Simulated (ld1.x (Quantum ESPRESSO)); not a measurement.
**Pt: generating and testing a PAW potential**

Aim: build the potential from the settings below, then test how well it stands in for the atom: other configurations, scattering, ghost states and the plane-wave cutoff that it needs.

The numbers are computed with ld1.x (Quantum ESPRESSO) 7.5 (PBEsol, scalar-relativistic, spin-unpolarised reference atom).

## 1. Settings

Typed settings, in words:

- element: platinum (Pt, Z = 78)
- type: PAW
- frozen core: [Xe]
- valence charge: 24
- reference configuration: 4f14 5d9 6s1 6p0
- partial waves: 6s (bound): rcut 2.25, rcutus 2.60 bohr; 6s channel at -0.1 Ry: rcut 2.25, rcutus 2.60 bohr; 6p (bound, empty): rcut 3.10, rcutus 3.45 bohr; 6p channel at 0.45 Ry: rcut 3.10, rcutus 3.45 bohr; 5d (bound): rcut 1.00, rcutus 1.35 bohr; 5d channel at 0.65 Ry: rcut 1.00, rcutus 1.35 bohr; 4f (bound): rcut 0.75, rcutus 0.90 bohr; 4f channel at -4.05 Ry: rcut 0.75, rcutus 0.90 bohr
- local potential: all-electron potential smoothed inside 1.20 bohr (lloc = -1)
- core correction: a·sin(br)/r model core inside 0.40 bohr
- augmentation charge: BESSEL, radius 0.60 bohr

The outer shells as boxes (Hund's rule for the drawing; the calculation is spin-unpolarised):

```
[Xe] core
4f [↑↓][↑↓][↑↓][↑↓][↑↓][↑↓][↑↓]
5d [↑↓][↑↓][↑↓][↑↓][↑ ]
6s [↑ ]
6p [  ][  ][  ]
```

## 2. The generation run

Pt.in

```
 &input
   title='Pt', zed=78., rel=1, dft='PBESOL', iswitch=3,
   config='[Xe] 4f14 5d9 6s1 6p0',
   nld=4, rlderiv=3.75, eminld=-7.0, emaxld=5.0, deld=0.02
 /
 &inputp
   pseudotype=3, lpaw=.true., tm=.true., lloc=-1, rcloc=1.20,
   nlcc=.true., rcore=0.40,
   which_augfun='BESSEL', rmatch_augfun=0.60,
   file_pseudopw='Pt.UPF', file_wfcaegen='ae.wfc', file_wfcncgen='nc.wfc', file_beta='beta', file_chi='chi', file_wfcusgen='us.wfc'
 /
8
6S  1  0   1.00   0.00  2.25  2.60  0.0
6S  1  0   0.00  -0.10  2.25  2.60  0.0
6P  2  1   0.00   0.00  3.10  3.45  0.0
6P  2  1   0.00   0.45  3.10  3.45  0.0
5D  3  2   9.00   0.00  1.00  1.35  0.0
5D  3  2   0.00   0.65  1.00  1.35  0.0
4F  4  3  14.00   0.00  0.75  0.90  0.0
4F  4  3   0.00  -4.05  0.75  0.90  0.0
 &test
   configts(1)='4f14 5d9 6s1 6p0'
 /
```

Run with:

```
$ ld1.x < Pt.in > Pt.out
```

What the program wrote to Pt.out (without the banner and most projector matrices):

```text
     Program LD1 v.7.5
     --------------------------- All-electron run ----------------------------

     Pt
     scalar relativistic calculation

     atomic number is 78.00
     dft =PBESOL   lsd =0 sic =0 latt =0  beta=0.20 tr2=1.0E-14
     Exchange-correlation= PBESOL
                           (   1   4  10   8   0   0   0)
     mesh =1277 r(mesh) =  98.81913 a.u. xmin = -7.00 dx = 0.01250
     1 Ry =  13.60569312 eV, c = 137.03599908

     n l     nl                  e(Ry)          e(Ha)          e(eV)
     1 0     1S 1( 2.00)     -5763.1273     -2881.5637    -78411.3417
     2 0     2S 1( 2.00)     -1012.4421      -506.2211    -13774.9768
     2 1     2P 1( 6.00)      -877.4235      -438.7117    -11937.9549
     3 0     3S 1( 2.00)      -237.8008      -118.9004     -3235.4442
     3 1     3P 1( 6.00)      -198.4911       -99.2456     -2700.6090
     4 0     4S 1( 2.00)       -51.0745       -25.5373      -694.9040
     4 1     4P 1( 6.00)       -38.1844       -19.0922      -519.5247
     3 2     3D 1(10.00)      -155.8772       -77.9386     -2120.8178
     5 0     5S 1( 2.00)        -7.4881        -3.7441      -101.8808
     5 1     5P 1( 6.00)        -4.1189        -2.0594       -56.0404
     4 2     4D 1(10.00)       -22.5406       -11.2703      -306.6800
     4 3     4F 1(14.00)        -5.1551        -2.5776       -70.1388
     5 2     5D 1( 9.00)        -0.4533        -0.2266        -6.1670
     6 0     6S 1( 1.00)        -0.4187        -0.2094        -5.6971
     6 1     6P 1( 0.00)        -0.0572        -0.0286        -0.7784

     final scf error:  7.2E-15 reached in  42 iterations

     Etot =  -36816.733068 Ry,  -18408.366534 Ha, -500917.171913 eV

     Ekin =   41068.331095 Ry,   20534.165548 Ha,  558763.109956 eV
     Encl =  -91511.185894 Ry,  -45755.592947 Ha,-1245073.112596 eV
     Eh   =   14324.191135 Ry,    7162.095568 Ha,  194890.548824 eV
     Exc  =    -698.069405 Ry,    -349.034702 Ha,   -9497.718098 eV

     normalization and overlap integrals

     s(1S/1S) =  1.000000  <r> =   0.0171  <r2> =    0.0004  r(max) =   0.0106
     s(2S/2S) =  1.000000  <r> =   0.0724  <r2> =    0.0062  r(max) =   0.0612
     s(2P/2P) =  1.000000  <r> =   0.0652  <r2> =    0.0052  r(max) =   0.0507
     s(3S/3S) =  1.000000  <r> =   0.1871  <r2> =    0.0401  r(max) =   0.1726
     s(3P/3P) =  1.000000  <r> =   0.1882  <r2> =    0.0411  r(max) =   0.1726
     s(4S/4S) =  1.000000  <r> =   0.4151  <r2> =    0.1945  r(max) =   0.3890
     s(4P/4P) =  1.000000  <r> =   0.4420  <r2> =    0.2221  r(max) =   0.4089
     s(3D/3D) =  1.000000  <r> =   0.1705  <r2> =    0.0340  r(max) =   0.1396
     s(5S/5S) =  1.000000  <r> =   0.9521  <r2> =    1.0177  r(max) =   0.8657
     s(5P/5P) =  1.000000  <r> =   1.1044  <r2> =    1.3820  r(max) =   0.9810
     s(4D/4D) =  1.000000  <r> =   0.4683  <r2> =    0.2536  r(max) =   0.4193
     s(4F/4F) =  1.000000  <r> =   0.5162  <r2> =    0.3248  r(max) =   0.3842
     s(5D/5D) =  1.000000  <r> =   1.6986  <r2> =    3.5132  r(max) =   1.2596
     s(6S/6S) =  1.000000  <r> =   2.9113  <r2> =    9.7729  r(max) =   2.3828
     s(6P/6P) =  1.000000  <r> =   5.0409  <r2> =   31.0227  r(max) =   3.5995

     ------------------------ End of All-electron run ------------------------

     --------------------- Generating PAW atomic setup --------------------

      Generating local potential from pseudized AE potential:
      Matching radius rcloc =   1.2000

      Local pseudo, rcloc= 1.213 Estimated cut-off energy=    17.21 Ry

      Computing core charge for nlcc:

       r > 0.40 : true rho core
       r < 0.40 : rho core = a sin(br)/r    a= 167.54  b=   5.34

      Integrated core pseudo-charge :  30.59
      Wfc-us  6S rcutus= 2.568  Estimated cut-off energy=     6.92 Ry
      Wfc-us  6S rcutus= 2.568  Estimated cut-off energy=     7.45 Ry
      Wfc-us  6P rcutus= 3.467  Estimated cut-off energy=     6.19 Ry
      Wfc-us  6P rcutus= 3.467  Estimated cut-off energy=     7.28 Ry
      Wfc-us  5D rcutus= 1.341  Estimated cut-off energy=    62.13 Ry
      Wfc-us  5D rcutus= 1.341  Estimated cut-off energy=    64.29 Ry
      Wfc-us  4F rcutus= 0.899  Estimated cut-off energy=   200.31 Ry
      Wfc-us  4F rcutus= 0.899  Estimated cut-off energy=   221.25 Ry

     Required augmentation: BESSEL   radius:    0.600000
     Suggested rho cutoff for augmentation: 425.92 Ry

     Estimated PAW energy =-1262.282712 Ryd

     The PAW screened D coefficients
     2.24376     1.83624     0.00000     0.00000     0.00000     0.00000
     0.00000     0.00000
     1.83624     1.50341     0.00000     0.00000     0.00000     0.00000
     0.00000     0.00000
     0.00000     0.00000     0.25992     0.31513     0.00000     0.00000
     0.00000     0.00000
     0.00000     0.00000     0.31513     0.38537     0.00000     0.00000
     0.00000     0.00000
     0.00000     0.00000     0.00000     0.00000     1.14149     0.98123
     0.00000     0.00000
     0.00000     0.00000     0.00000     0.00000     0.98123     0.84560
     0.00000     0.00000
     0.00000     0.00000     0.00000     0.00000     0.00000     0.00000
   -11.09499    -5.67274
     0.00000     0.00000     0.00000     0.00000     0.00000     0.00000
    -5.67274    -2.90349

     The PAW descreened D coefficients (US)
   -10.27414    -8.34815     0.00000     0.00000     0.00000     0.00000
     0.00000     0.00000
    -8.34815    -6.78468     0.00000     0.00000     0.00000     0.00000
     0.00000     0.00000
     0.00000     0.00000    -3.68790    -4.29869     0.00000     0.00000
     0.00000     0.00000
     0.00000     0.00000    -4.29869    -5.04272     0.00000     0.00000
     0.00000     0.00000
     0.00000     0.00000     0.00000     0.00000    -1.93576    -1.62962
     0.00000     0.00000
     0.00000     0.00000     0.00000     0.00000    -1.62962    -1.36917
     0.00000     0.00000
     0.00000     0.00000     0.00000     0.00000     0.00000     0.00000
    16.15894     9.08091
     0.00000     0.00000     0.00000     0.00000     0.00000     0.00000
     9.08091     8.25821

     ------------------- End of pseudopotential generation -------------------

     [... the all-electron block is printed once more ...]


     Computing logarithmic derivative in   3.76053
     Computing logarithmic derivative in   3.76053
     Computing the partial wave expansion
     R is outside the sphere for l=    0 j= 0.00
     R is outside the sphere for l=    0 j= 0.00
     R is outside the sphere for l=    1 j= 0.00
     R is outside the sphere for l=    1 j= 0.00
     R is outside the sphere for l=    2 j= 0.00
     R is outside the sphere for l=    2 j= 0.00
     R is outside the sphere for l=    3 j= 0.00
     R is outside the sphere for l=    3 j= 0.00

     ---------------------- Testing the pseudopotential ----------------------

     Pt
     scalar relativistic calculation

     atomic number is 78.00   valence charge is 24.00
     dft = SLA  PW   PSX  PSC   lsd =0 sic =0 latt =0  beta=0.20 tr2=1.0E-14
     mesh =1277 r(mesh) =  98.81913 xmin = -7.00 dx = 0.01250

     n l     nl             e AE (Ry)        e PS (Ry)    De AE-PS (Ry)
     4 3     4F   1(14.00)       -5.15511       -5.15513        0.00002
     3 2     5D   1( 9.00)       -0.45326       -0.45327        0.00000
     1 0     6S   1( 1.00)       -0.41873       -0.41873        0.00000
     2 1     6P   1( 0.00)       -0.05721       -0.05721        0.00000

     eps = 1.2E-16  iter =  6

     Etot =  -36816.733068 Ry,  -18408.366534 Ha, -500917.171913 eV
     Etotps = -1262.282755 Ry,    -631.141377 Ha,  -17174.231795 eV

     Ekin =    1458.386682 Ry,     729.193341 Ha,   19842.361652 eV
     Encl =   -2612.957859 Ry,   -1306.478929 Ha,  -35551.102772 eV
     Ehrt =     590.357785 Ry,     295.178893 Ha,    8032.226860 eV
     Ecxc =    -698.069363 Ry,    -349.034682 Ha,   -9497.717534 eV
     (Ecc =    -114.643421 Ry,     -57.321711 Ha,   -1559.803210 eV)

     ---------------------- End of pseudopotential test ----------------------
```

It took 7.5 s on 1 thread of Neoverse-V1, shared host. (Generation and the later configuration tests together.)

All-electron and pseudo partial waves u(r) = r·R(r), from the program's wave files:

| r (bohr) | 6p AE | 6p PS |
| --- | --- | --- |
| 0.173 | -0.0503 | 0.0041 |
| 0.345 | 0.1045 | 0.0161 |
| 0.518 | -0.0032 | 0.0357 |
| 0.690 | -0.1309 | 0.0615 |
| 0.862 | -0.1729 | 0.0926 |
| 1.035 | -0.1425 | 0.1279 |
| 1.208 | -0.0732 | 0.1655 |
| 1.380 | 0.0092 | 0.2040 |
| 1.553 | 0.0917 | 0.2422 |
| 1.725 | 0.1665 | 0.2787 |
| 1.898 | 0.2321 | 0.3128 |
| 2.070 | 0.2872 | 0.3435 |
| 2.242 | 0.3328 | 0.3706 |
| 2.415 | 0.3700 | 0.3941 |
| 2.588 | 0.3994 | 0.4137 |
| 2.760 | 0.4220 | 0.4297 |
| 2.932 | 0.4389 | 0.4423 |
| 3.105 | 0.4509 | 0.4520 |
| 3.278 | 0.4586 | 0.4587 |
| 3.450 | 0.4627 | 0.4627 |
| 3.623 | 0.4637 | 0.4637 |
| 3.795 | 0.4623 | 0.4623 |
| 3.968 | 0.4588 | 0.4588 |
| 4.140 | 0.4537 | 0.4537 |
| 4.312 | 0.4472 | 0.4472 |
| 4.485 | 0.4396 | 0.4396 |

[end of part 1 of 2]
